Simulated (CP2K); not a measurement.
# GFN2-xTB run of BBrCl2 (bromodichloroborane)

What is the vertical ionisation energy of BBrCl2 (bromodichloroborane) at GFN2-xTB? 

Program for the calculation: CP2K 2026.2.

11 further runs of the same task are left out: 7 that didn't finish, 4 set aside as unsound or not needed.

### Step 1. Starting point

BBrCl2 has 4 atoms, charge 0, and is taken as a singlet. SMILES: `ClB(Cl)Br`. Geometry: relaxed at PBE0-D4/def2-TZVP.

Bond lengths: Cl1–B2 1.735 Å, B2–Cl3 1.735 Å, B2–Br4 1.901 Å. Angles: Cl1–B2–Cl3 120.1°, Cl1–B2–Br4 119.9°, Cl3–B2–Br4 119.9°.

### Step 2. The energy at GFN2-xTB

Input file molecule.xyz:

```xyz
4

Cl     0.582100     0.666000     1.510800
B      0.037200    -0.038100     0.022100
Cl     0.444300    -1.679200    -0.365600
Br    -1.008100     0.991100    -1.187600
```

Input file gas.inp:

```
&GLOBAL
 PROJECT_NAME gas
 RUN_TYPE ENERGY
 PRINT_LEVEL MEDIUM
&END

&FORCE_EVAL
 METHOD Quickstep
 &DFT
  CHARGE 0
  MULTIPLICITY 1
  &QS
   METHOD XTB
   EPS_DEFAULT 1.0E-10
   &XTB
    GFN_TYPE TBLITE
    &TBLITE
     METHOD GFN2
    &END
    CHECK_ATOMIC_CHARGES F
   &END
  &END
  &POISSON
   PERIODIC NONE
   POISSON_SOLVER ANALYTIC
  &END
  &SCF
   SCF_GUESS ATOMIC
   EPS_SCF 1.0E-07
   MAX_SCF 150
   ADDED_MOS 8
   &DIAGONALIZATION
    ALGORITHM STANDARD
   &END
   &MIXING
    METHOD DIRECT_P_MIXING
    ALPHA 0.4
   &END
  &END
  &PRINT
   &MOMENTS
    PERIODIC F
    REFERENCE COM
    MAX_MOMENT 1
   &END
   &MO ON
    ENERGIES T
    OCCUPATION_NUMBERS T
    NDIGITS 6
    &EACH
     QS_SCF 0
    &END
    ADD_LAST NUMERIC
   &END
   &HIRSHFELD OFF
   &END
  &END
 &END
 &SUBSYS
  &CELL
   ABC [angstrom] 11.6 12.7 12.7
   PERIODIC NONE
  &END
  &TOPOLOGY
   COORD_FILE_NAME molecule.xyz
   COORD_FILE_FORMAT XYZ
   &CENTER_COORDINATES
   &END
  &END
 &END
&END
```

Started as:

```
$ OMP_NUM_THREADS=1 cp2k.psmp -i gas.inp -o gas.out
```

The program printed:

```text
CP2K| version string:                                       CP2K version 2026.2
[...]
 GLOBAL| Method name                                                        CP2K
[...]
 GLOBAL| Run type                                                         ENERGY
[...]
                             - Atoms:                                          4
[...]
                             - Spherical basis functions:                     31
[...]
 Number of electrons:                                                         24
[...]
  *** SCF run converged in    21 steps ***
[...]
  Fermi energy:                                                -0.33488385533679
[...]
 TB_DIPOLE| Moment [Debye]         -0.24331847       0.23964297      -0.28073326
 TB_DIPOLE| Derivative [a.u.]       0.00000000       0.00000000       0.00000000
[...]
 ENERGY| Total FORCE_EVAL ( QS ) energy [hartree]            -14.505543749819807
[...]
```

It took 0.3 s on 1 thread of Arm Neoverse V1, shared host.

### Step 3. The doublet cation

molecule.xyz is that of step 2.

Input file run.inp:

```
&FORCE_EVAL
  METHOD QUICKSTEP
  &DFT
    CHARGE 1
    MULTIPLICITY 2
    SPIN_POLARIZED T
    &QS
      METHOD XTB
      EPS_DEFAULT 1.0E-10
      &XTB
        GFN_TYPE TBLITE
        &TBLITE
          METHOD GFN2
        &END TBLITE
        CHECK_ATOMIC_CHARGES F
      &END XTB
    &END QS
    &POISSON
      PERIODIC NONE
      POISSON_SOLVER ANALYTIC
    &END POISSON
    &SCF
      SCF_GUESS ATOMIC
      EPS_SCF 1.0E-07
      MAX_SCF 150
      ADDED_MOS 8
      &DIAGONALIZATION
        ALGORITHM STANDARD
      &END DIAGONALIZATION
      &MIXING
        METHOD DIRECT_P_MIXING
        ALPHA 0.4
      &END MIXING
      &SMEAR ON
        METHOD FERMI_DIRAC
        ELECTRONIC_TEMPERATURE [K] 300
        FIXED_MAGNETIC_MOMENT 1.0
      &END SMEAR
    &END SCF
    &PRINT
      &MOMENTS
        PERIODIC F
        REFERENCE COM
        MAX_MOMENT 1
      &END MOMENTS
      &MO ON
        ENERGIES T
        OCCUPATION_NUMBERS T
        NDIGITS 6
        &EACH
          QS_SCF 0
        &END EACH
        ADD_LAST NUMERIC
      &END MO
      &HIRSHFELD OFF
      &END HIRSHFELD
    &END PRINT
  &END DFT
  &SUBSYS
    &CELL
      ABC 11.6 12.7 12.7
      PERIODIC NONE
    &END CELL
    &TOPOLOGY
      COORD_FILE_NAME molecule.xyz
      COORD_FILE_FORMAT XYZ
      &CENTER_COORDINATES
      &END CENTER_COORDINATES
    &END TOPOLOGY
  &END SUBSYS
&END FORCE_EVAL

&GLOBAL
  PROJECT run
  RUN_TYPE ENERGY
  PRINT_LEVEL MEDIUM
&END GLOBAL
```

Started as:

```
$ OMP_NUM_THREADS=1 cp2k.psmp -i run.inp -o run.out
```

The program printed:

```text
CP2K| version string:                                       CP2K version 2026.2
[...]
 GLOBAL| Method name                                                        CP2K
[...]
 GLOBAL| Run type                                                         ENERGY
[...]
                             - Atoms:                                          4
[...]
                             - Spherical basis functions:                     31
[...]
 Number of electrons:                                                         12
[...]
  *** SCF run converged in    37 steps ***
[...]
  Fermi energy:                                                -0.61520007438826
[...]
 TB_DIPOLE| Moment [Debye]          1.12537546      -1.10810965       1.30249137
 TB_DIPOLE| Derivative [a.u.]       0.00000000       0.00000000       0.00000000
[...]
 ENERGY| Total FORCE_EVAL ( QS ) energy [hartree]            -13.942074224720649
[...]
```

Wall time 0.37 s (1 thread of Arm Neoverse V1, shared host).

### Step 4. Results

Level: GFN2-xTB.

```
                                                 quantity         value
                             singlet BBrCl2: total energy  -14.50554 Eh
singlet BBrCl2: dipole moment (from atomic charges alone)        0.44 D
                              singlet BBrCl2: HOMO energy     -12.31 eV
                              singlet BBrCl2: LUMO energy      -8.22 eV
                            singlet BBrCl2: HOMO–LUMO gap       4.10 eV
                        singlet BBrCl2: dispersion energy  -9.04 kJ/mol
                             doublet cation: total energy  -13.94207 Eh
       doublet cation: HOMO energy (highest over α and β)     -18.43 eV
        doublet cation: LUMO energy (lowest over α and β)     -18.31 eV
                        doublet cation: dispersion energy  -8.45 kJ/mol
       vertical ionisation energy (to the doublet cation)     15.333 eV
```

In words: Removing an electron at fixed nuclei costs 15.33 eV (1479 kJ/mol). No empirical shift is applied, and without it xTB methods put this difference several eV too high. The dipole (singlet BBrCl2) comes from point charges on the atoms alone, without atomic dipoles, so it is partial.
